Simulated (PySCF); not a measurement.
# C6H8ClF: a tour of settings

Aim: see how C6H8ClF (`C=CCC(=C)[C@@H](F)Cl`) answers to the choice of functional, basis, grid and SCF options.

The runs use PySCF 2.14.0, with density-fitted response routines of our own; the level of theory stands in each step. All values are computed, except where a source is named. Atoms count from 0, in the outputs and in this text.

## Step 1: Starting geometry

16 atoms, charge 0, multiplicity 1; geometry from: GFN2-xTB.

Bonds of the start (Å): C0–C1 1.32, C1–C2 1.50, C2–C3 1.50, C3–C4 1.32, C3–C5 1.50, C5–F6 1.36, C5–Cl7 1.80, C0–H8 1.08, C0–H9 1.08, C1–H10 1.08, C2–H11 1.09, C2–H12 1.09, C4–H13 1.08, C4–H14 1.08, C5–H15 1.10.

## Step 2: Shielding tensors: PBE0/pcSseg-1

The job: settings as JSON, then the geometry in Å.

```
{"job": {"kind": "nmr", "xc": "PBE0", "basis": "pcSseg-1"}, "charge": 0, "multiplicity": 1}
C      2.422389     0.673579     0.132663
C      1.539194    -0.272069    -0.124431
C      0.346549    -0.573708     0.736762
C     -0.924715    -0.377388    -0.044113
C     -1.710124    -1.361713    -0.450896
C     -1.231457     1.056824    -0.348466
F     -2.200116     1.201962    -1.286412
Cl    -1.801986     1.880960     1.147957
H      2.344581     1.301017     1.005866
H      3.265503     0.856219    -0.511423
H      1.633054    -0.890784    -1.007394
H      0.396153    -1.610507     1.074945
H      0.345506     0.082350     1.609592
H     -1.477301    -2.389380    -0.233410
H     -2.605885    -1.176781    -1.018032
H     -0.348944     1.608365    -0.694621
```

Level: GIAO PBE0/pcSseg-1 NMR shielding, non-relativistic, gas phase.

Run with:

```sh
$ OMP_NUM_THREADS=1 python probes_run.py task.json out
```

The driver reads the jobs from task.json and runs them one after another.

Log:

```text
coarse grid: 14192 points
cycle   1  E = -792.7244150203  dE =  9.880e-01  |g| = 6.154e-01  |ddm| = 3.568e+00
cycle   2  E = -792.6591748951  dE =  6.524e-02  |g| = 8.789e-01  |ddm| = 1.075e+00
cycle   3  E = -792.8023609693  dE = -1.432e-01  |g| = 1.124e-01  |ddm| = 6.748e-01
cycle   4  E = -792.8049905568  dE = -2.630e-03  |g| = 4.592e-02  |ddm| = 1.386e-01
cycle   5  E = -792.8054578153  dE = -4.673e-04  |g| = 1.623e-02  |ddm| = 4.703e-02
cycle   6  E = -792.8055173428  dE = -5.953e-05  |g| = 2.975e-03  |ddm| = 1.308e-02
cycle   7  E = -792.8055191634  dE = -1.821e-06  |g| = 1.120e-03  |ddm| = 3.115e-03
final grid: 133576 points
cycle   8  E = -792.8599252734  dE = -4.704e-05  |g| = 7.836e-03  |ddm| = 3.465e-02
cycle   9  E = -792.8599214445  dE =  3.829e-06  |g| = 8.973e-03  |ddm| = 1.427e-02
cycle  10  E = -792.8599394784  dE = -1.803e-05  |g| = 1.761e-03  |ddm| = 8.235e-03
cycle  11  E = -792.8599400416  dE = -5.633e-07  |g| = 3.813e-04  |ddm| = 1.580e-03
cycle  12  E = -792.8599400728  dE = -3.120e-08  |g| = 1.309e-04  |ddm| = 3.646e-04
cycle  13  E = -792.8599400764  dE = -3.598e-09  |g| = 3.858e-05  |ddm| = 1.260e-04
cycle  14  E = -792.8599400768  dE = -3.326e-10  |g| = 9.915e-06  |ddm| = 4.057e-05
converged SCF energy = -792.8599400768

GIAO shielding tensors (ppm)
atom      isotropic    diamagn.    paramagn.     s11        s22        s33       span
  0 C       61.718     253.524    -191.806    -51.115     78.518    157.751    208.866
  1 C       41.174     256.924    -215.750    -77.367     49.214    151.675    229.041
  2 C      142.571     245.649    -103.078    127.084    143.333    157.295     30.211
  3 C       34.120     263.999    -229.879    -86.272     42.617    146.014    232.286
  4 C       66.299     250.612    -184.313    -37.804     71.317    165.383    203.187
  5 C       78.344     241.585    -163.241     40.130     76.918    117.984     77.854
  6 F      338.979     470.179    -131.200    260.415    329.254    427.268    166.853
  7 Cl     675.321    1146.316    -470.994    411.043    586.865   1028.055    617.012
  8 H       26.172      30.793      -4.621     22.412     25.926     30.178      7.767
  9 H       26.301      28.779      -2.478     23.270     25.504     30.130      6.860
 10 H       25.809      31.982      -6.173     22.996     25.719     28.710      5.714
 11 H       28.620      31.218      -2.598     24.852     27.793     33.214      8.362
 12 H       28.624      30.766      -2.142     25.536     29.763     30.573      5.038
 13 H       26.122      31.004      -4.882     23.120     25.137     30.110      6.990
 14 H       25.865      30.209      -4.344     23.054     23.906     30.636      7.582
 15 H       24.941      28.779      -3.838     21.412     24.499     28.913      7.501
```

Run time: 42 s. Hardware: 1 thread of Arm Neoverse N1, shared host; peak memory 0.83 GiB.

The references, computed at this level on geometries of the same kind, shield at (ppm): 1H TMS 31.72, 13C TMS 186.9, 19F CFCl3 170.9, 35Cl HCl 950. Their shielding less the atom's gives the shift. The references are single molecules in the gas phase, so shifts against H2O, NH3, PH3, H3PO4 or CFCl3 are not on the usual liquid scales and can be off by tens of ppm.

```csv
atoms,environment,σ (ppm),δ (ppm),δ scaled to CDCl3
C3,fully substituted alkene carbon,34.1,152.8,147.2
C1,alkene CH,41.2,145.8,140.3
C0,terminal =CH2 carbon,61.7,125.2,120.3
C4,terminal =CH2 carbon,66.3,120.6,115.8
C5,allylic sp3 CH bonded to Cl and F,78.3,108.6,104.1
C2,allylic sp3 CH2,142.6,44.4,41.4
H15,hydrogen on an allylic sp3 CH bonded to Cl and F,24.94,6.78,6.49
H10,hydrogen on an alkene CH,25.81,5.91,5.68
H14,hydrogen on a terminal =CH2 carbon,25.87,5.85,5.62
H13,hydrogen on a terminal =CH2 carbon,26.12,5.59,5.38
H8,hydrogen on a terminal =CH2 carbon,26.17,5.55,5.33
H9,hydrogen on a terminal =CH2 carbon,26.30,5.42,5.21
H11,hydrogen on an allylic sp3 CH2,28.62,3.10,3.03
H12,hydrogen on an allylic sp3 CH2,28.62,3.09,3.02
F6,fluorine on an sp3 carbon,339.0,-168.0,–
Cl7,chlorine bonded to C,675,274,–
```

The scaled column applies a straight-line fit of computed shieldings to shifts measured in CDCl3, with any fitted terms for Cl, Br or S neighbours; 19F shifts take a fit of their own (root-mean-square error 0.16 ppm for H, 1.9 ppm for C).

Charges from the same density, by scheme (e):

```csv
atoms,Mulliken,IAO,Hirshfeld,ESP fit
C0,-0.14,-0.32,-0.10,-0.52
C1,-0.24,-0.13,-0.03,0.03
C2,-0.06,-0.27,-0.07,-0.32
C3,-0.44,-0.01,-0.01,0.18
C4,-0.02,-0.31,-0.10,-0.46
C5,0.29,0.19,0.10,-0.05
F6,-0.28,-0.29,-0.09,-0.13
Cl7,-0.13,-0.11,-0.07,-0.11
```

Mayer bond orders: C0–C1 1.97, C1–C2 1.01, C2–C3 1.02, C3–C4 1.98, C3–C5 0.97, C5–F6 0.94, C5–Cl7 1.00.

## Step 3: TDDFT and polarisability: PBE0/def2-SVPD

Settings changed since step 2:

```diff
@@ -1,2 +1,2 @@
-{"job": {"kind": "nmr", "xc": "PBE0", "basis": "pcSseg-1"}, "charge": 0, "multiplicity": 1}
+{"job": {"kind": "uv", "xc": "PBE0", "basis": "def2-SVPD", "nstates": 6, "ntriplets": 2}, "charge": 0, "multiplicity": 1}
 C      2.422389     0.673579     0.132663
```

With the program's defaults for keys left out, this is: TDDFT PBE0/def2-SVPD, vertical, gas phase, core orbitals frozen in the response.

Log:

```text
coarse grid: 14192 points
cycle   1  E = -792.3840103352  dE =  9.163e-01  |g| = 5.766e-01  |ddm| = 7.309e+00
cycle   2  E = -792.3238003659  dE =  6.021e-02  |g| = 8.189e-01  |ddm| = 2.358e+00
cycle   3  E = -792.4559235046  dE = -1.321e-01  |g| = 1.101e-01  |ddm| = 1.351e+00
cycle   4  E = -792.4585426386  dE = -2.619e-03  |g| = 4.220e-02  |ddm| = 2.703e-01
cycle   5  E = -792.4589463818  dE = -4.037e-04  |g| = 1.567e-02  |ddm| = 1.004e-01
cycle   6  E = -792.4590040634  dE = -5.768e-05  |g| = 2.816e-03  |ddm| = 2.967e-02
cycle   7  E = -792.4590058109  dE = -1.747e-06  |g| = 9.597e-04  |ddm| = 6.322e-03
final grid: 133576 points
cycle   8  E = -792.5531422055  dE = -4.687e-05  |g| = 7.288e-03  |ddm| = 2.082e-01
cycle   9  E = -792.5531376107  dE =  4.595e-06  |g| = 8.838e-03  |ddm| = 3.362e-02
cycle  10  E = -792.5531555723  dE = -1.796e-05  |g| = 1.648e-03  |ddm| = 1.549e-02
cycle  11  E = -792.5531561384  dE = -5.661e-07  |g| = 2.867e-04  |ddm| = 3.180e-03
cycle  12  E = -792.5531561559  dE = -1.749e-08  |g| = 1.324e-04  |ddm| = 7.493e-04
cycle  13  E = -792.5531561598  dE = -3.875e-09  |g| = 3.555e-05  |ddm| = 2.879e-04
cycle  14  E = -792.5531561601  dE = -3.058e-10  |g| = 8.708e-06  |ddm| = 9.230e-05
converged SCF energy = -792.5531561601

Static polarisability (au): isotropic 87.930, principal 70.387 86.743 106.660

Singlet excitations
state   eV       nm        f      main configurations
  1   5.9923    206.9   0.08913   H->L 0.73, H-1->L 0.18
  2   6.3828    194.2   0.13568   H-1->L 0.73, H->L 0.14
  3   6.5850    188.3   0.04543   H-2->L 0.84
  4   6.9018    179.6   0.00555   H-3->L 0.92
  5   7.0940    174.8   0.04260   H->L+1 0.50, H-1->L+1 0.35
  6   7.4402    166.6   0.08276   H->L+2 0.80, H-1->L+1 0.09

Triplet excitations (Tamm-Dancoff, eV): 4.1524 4.4143
```

Run time: 72 s. Hardware: 1 thread of Arm Neoverse N1, shared host; peak memory 0.92 GiB.

The orbitals next to the gap, with their largest atomic shares:

```csv
orbital,eV,atoms
HOMO−3,-9.15,"Cl7 80 %, C5 6 %, F6 6 %"
HOMO−2,-8.86,"Cl7 69 %, C5 12 %, H15 5 %"
HOMO−1,-8.07,"C4 20 %, C3 20 %, C1 16 %"
HOMO,-7.84,"C0 23 %, C1 21 %, C3 17 %"
LUMO,-0.94,"C4 22 %, C3 19 %, Cl7 16 %"
LUMO+1,0.19,"C1 27 %, C0 26 %, Cl7 12 %"
LUMO+2,0.72,"C4 13 %, C0 11 %, Cl7 11 %"
```

With each of the 6 states as a Gaussian band of 0.4 eV half-width at 1/e, the curve within the window shown has maxima at 195 nm (ε 8,500), 169 nm (ε 4,500) L/(mol cm). Beyond the last state computed it falls off for lack of states. The curve at chosen wavelengths:

```
 nm  ε (L/mol/cm)
160          2039
163          3236
166          4137
168          4426
171          4415
174          4138
177          3984
179          4105
182          4721
185          5769
188          6954
190          7643
193          8315
196          8459
199          8120
201          7688
204          6835
207          5839
210          4786
212          4091
215          3109
218          2250
221          1547
223          1172
226           742
229           448
```

Further results of this job:

```csv
property,computed
dipole moment (D),2.39
polarisability (Å³),13.03
HOMO–LUMO gap (eV),6.90
−ε(HOMO) (eV),7.84
```

## Step 4: Nuclear shieldings: PBE/pcseg-1

Settings changed since step 3:

```diff
@@ -1,2 +1,2 @@
-{"job": {"kind": "uv", "xc": "PBE0", "basis": "def2-SVPD", "nstates": 6, "ntriplets": 2}, "charge": 0, "multiplicity": 1}
+{"job": {"kind": "nmr", "xc": "PBE", "basis": "pcseg-1", "pop": true, "scf": {"aux": "def2-qzvpp-jkfit"}}, "charge": 0, "multiplicity": 1}
 C      2.422389     0.673579     0.132663
```

With the program's defaults for keys left out, this is: GIAO PBE/pcseg-1 NMR shielding, non-relativistic, gas phase.

Log:

```text
final grid: 133576 points
cycle   1  E = -792.6777840554  dE =  7.860e-01  |g| = 6.138e-01  |ddm| = 4.133e+00
cycle   2  E = -792.5316805597  dE =  1.461e-01  |g| = 1.036e+00  |ddm| = 1.551e+00
cycle   3  E = -792.7596400656  dE = -2.280e-01  |g| = 2.045e-01  |ddm| = 1.039e+00
cycle   4  E = -792.7693840171  dE = -9.744e-03  |g| = 6.366e-02  |ddm| = 2.670e-01
cycle   5  E = -792.7702506966  dE = -8.667e-04  |g| = 2.975e-02  |ddm| = 8.679e-02
cycle   6  E = -792.7704596505  dE = -2.090e-04  |g| = 6.321e-03  |ddm| = 2.997e-02
cycle   7  E = -792.7704680406  dE = -8.390e-06  |g| = 2.949e-03  |ddm| = 9.118e-03
cycle   8  E = -792.7704701178  dE = -2.077e-06  |g| = 9.594e-04  |ddm| = 3.458e-03
cycle   9  E = -792.7704703677  dE = -2.499e-07  |g| = 1.394e-04  |ddm| = 1.279e-03
cycle  10  E = -792.7704703719  dE = -4.118e-09  |g| = 5.616e-05  |ddm| = 2.271e-04
cycle  11  E = -792.7704703725  dE = -5.905e-10  |g| = 3.578e-05  |ddm| = 1.166e-04
cycle  12  E = -792.7704703728  dE = -3.013e-10  |g| = 3.638e-06  |ddm| = 4.393e-05
converged SCF energy = -792.7704703728

GIAO shielding tensors (ppm)
atom      isotropic    diamagn.    paramagn.     s11        s22        s33       span
  0 C       72.419     253.629    -181.210    -27.440     82.012    162.685    190.126
  1 C       51.166     255.770    -204.604    -55.161     53.534    155.125    210.285
  2 C      144.877     246.854    -101.977    129.338    144.956    160.338     31.000
  3 C       40.944     262.575    -221.632    -66.297     42.185    146.943    213.240
  4 C       76.814     252.105    -175.291    -13.351     74.348    169.444    182.795
  5 C       77.882     242.697    -164.814     32.878     79.685    121.084     88.206
  6 F      326.526     469.971    -143.446    249.344    310.408    419.826    170.481
  7 Cl     628.370    1146.743    -518.373    353.526    528.027   1003.558    650.032
  8 H       26.250      31.194      -4.944     22.617     26.179     29.954      7.337
  9 H       26.416      28.763      -2.348     23.546     25.788     29.912      6.366
 10 H       25.880      32.119      -6.239     23.024     25.855     28.763      5.739
 11 H       28.579      31.096      -2.517     25.158     27.910     32.670      7.512
 12 H       28.574      30.966      -2.393     25.746     29.657     30.319      4.573
 13 H       26.302      31.390      -5.088     23.452     25.571     29.884      6.433
 14 H       25.997      30.613      -4.616     23.298     24.234     30.459      7.161
 15 H       24.856      29.267      -4.411     21.341     24.511     28.716      7.375
```

Run time: 46 s. Hardware: 1 thread of Arm Neoverse N1, shared host; peak memory 0.64 GiB.

This run: δ C3 151.7, C1 141.5, C0 120.3, C4 115.9, H15 6.92, H10 5.89 ppm.

## Step 5: Shielding tensors: PBE/3-21G

Settings changed since step 4:

```diff
@@ -1,2 +1,2 @@
-{"job": {"kind": "nmr", "xc": "PBE", "basis": "pcseg-1", "pop": true, "scf": {"aux": "def2-qzvpp-jkfit"}}, "charge": 0, "multiplicity": 1}
+{"job": {"kind": "nmr", "xc": "PBE", "basis": "3-21G", "pop": false}, "charge": 0, "multiplicity": 1}
 C      2.422389     0.673579     0.132663
```

With the program's defaults for keys left out, this is: GIAO PBE/3-21G NMR shielding, non-relativistic, gas phase.

Log:

```text
coarse grid: 14192 points
cycle   1  E = -788.6220408671  dE =  3.920e-01  |g| = 6.339e-01  |ddm| = 4.006e+00
cycle   2  E = -788.4595824032  dE =  1.625e-01  |g| = 1.114e+00  |ddm| = 1.863e+00
cycle   3  E = -788.7040165059  dE = -2.444e-01  |g| = 2.051e-01  |ddm| = 1.206e+00
cycle   4  E = -788.7141147591  dE = -1.010e-02  |g| = 6.668e-02  |ddm| = 3.096e-01
cycle   5  E = -788.7151525276  dE = -1.038e-03  |g| = 2.826e-02  |ddm| = 8.822e-02
cycle   6  E = -788.7153349072  dE = -1.824e-04  |g| = 6.191e-03  |ddm| = 2.953e-02
cycle   7  E = -788.7153431569  dE = -8.250e-06  |g| = 2.322e-03  |ddm| = 8.240e-03
final grid: 133576 points
cycle   8  E = -788.7997730041  dE = -3.399e-05  |g| = 1.287e-02  |ddm| = 3.118e-02
cycle   9  E = -788.7996836345  dE =  8.937e-05  |g| = 2.342e-02  |ddm| = 3.771e-02
cycle  10  E = -788.7998083721  dE = -1.247e-04  |g| = 3.995e-03  |ddm| = 2.618e-02
cycle  11  E = -788.7998125727  dE = -4.201e-06  |g| = 6.783e-04  |ddm| = 4.586e-03
cycle  12  E = -788.7998126889  dE = -1.161e-07  |g| = 1.513e-04  |ddm| = 8.605e-04
cycle  13  E = -788.7998126938  dE = -4.926e-09  |g| = 5.983e-05  |ddm| = 2.647e-04
cycle  14  E = -788.7998126947  dE = -8.554e-10  |g| = 2.449e-05  |ddm| = 8.628e-05
converged SCF energy = -788.7998126947

GIAO shielding tensors (ppm)
atom      isotropic    diamagn.    paramagn.     s11        s22        s33       span
  0 C       99.190     253.778    -154.588     11.516    109.016    177.038    165.522
  1 C       85.563     250.034    -164.470     -5.975     88.958    173.706    179.681
  2 C      164.610     243.273     -78.662    149.168    165.332    179.332     30.164
  3 C       77.903     248.928    -171.025    -11.262     81.398    163.573    174.835
  4 C      102.830     253.937    -151.107     23.610    102.720    182.161    158.551
  5 C      103.937     247.223    -143.286     62.261    108.287    141.264     79.003
  6 F      338.573     464.843    -126.270    269.621    308.786    437.313    167.691
  7 Cl     714.095    1139.546    -425.452    465.284    645.646   1031.353    566.069
  8 H       27.402      30.480      -3.078     24.023     27.173     31.008      6.985
  9 H       27.643      29.544      -1.901     24.744     27.113     31.072      6.328
 10 H       27.194      30.319      -3.125     24.946     26.947     29.688      4.742
 11 H       29.845      31.783      -1.938     25.766     29.142     34.626      8.859
 12 H       29.847      30.161      -0.314     26.492     30.877     32.171      5.679
 13 H       27.532      31.408      -3.876     24.836     26.727     31.034      6.198
 14 H       27.308      31.369      -4.061     25.042     25.439     31.443      6.401
 15 H       25.881      28.243      -2.362     22.572     25.220     29.851      7.279
```

Wall time 18 s (1 thread of Arm Neoverse N1, shared host); peak memory 0.5 GiB.

Key values: δ C3 127.7, C1 120.1, C0 106.4, C4 102.8, H15 7.26, H10 5.95 ppm.

(Continued in part 2 of 2.)
